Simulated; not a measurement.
**Am⁶⁷⁺ in [Ne] 3s2 3p5.75 3d10 4d0.25: an all-electron calculation**

The task here is to estimate one member of a computed series from the others.

Method: Dirac Kohn-Sham, PBE, spin-unpolarised, spherical densities, finite nucleus; open shells are shared between the two j in proportion to 2j + 1. Code: a radial shooting solver on a logarithmic mesh, Libxc functionals.

### The system

| Property | Result |
| --- | --- |
| element | americium (Z = 95) |
| charge | +67 |
| electrons | 28 |
| configuration | [Ne] 3s2 3p5.75 3d10 4d0.25 |
| nuclear rms radius | 5.9048 fm |

The first run:

Input:

```text
Z 95
configuration [Ne] 3s2 3p5.75 3d10 4d0.25 4s0 4p0
relativity Dirac
functional pbe,pbe
spin unpolarised
j_filling average
nucleus finite rms 5.9048 fm
c 137.035999084
```

Started as:

```console
python run_ks.py task.json out
```

The same process makes all the runs of this session.

One of the session's tables, all rows but one given; the rest of the session is left out.

It belongs to the step «Shells». From the orbitals of this run (lengths in bohr):

| level | <r> | outermost maximum (interpolated) | 90 % within | nodes |
| --- | --- | --- | --- | --- |
| 1s1/2 | 0.01302 | 0.00766 | 0.0242 | 0 |
| 2s1/2 | 0.05365 | 0.0462 | 0.0851 | 1 |
| 2p1/2 | 0.04319 | 0.0326 | 0.0734 | 0 |
| 2p3/2 | 0.05376 | 0.0419 | 0.0874 | 0 |
| 3s1/2 | 0.1373 | 0.129 | 0.202 | 2 |
| 3p1/2 | 0.1283 | 0.119 | 0.194 | 1 |
| 3p3/2 | 0.1458 | 0.137 | 0.218 | 1 |
| 3d3/2 | ? | ? | ? | ? |
| 3d5/2 | 0.1302 | 0.109 | 0.199 | 0 |
| 4s1/2 | 0.2692 | 0.269 | 0.382 | 3 |
| 4p1/2 | 0.2631 | 0.263 | 0.377 | 2 |
| 4p3/2 | 0.2872 | 0.289 | 0.410 | 2 |
| 4d3/2 | 0.2717 | 0.270 | 0.396 | 1 |
| 4d5/2 | 0.2782 | 0.277 | 0.404 | 1 |

Estimate the missing values for 3d3/2.

The run gave: <r>: 0.1251; outermost maximum (interpolated): 0.104; 90 % within: 0.193; nodes: 0. In the column «<r>» it lies between 2p3/2 (0.05376) and 3p1/2 (0.1283).

Time and hardware: the run behind this took 0.11 s on one thread (processor not recorded).
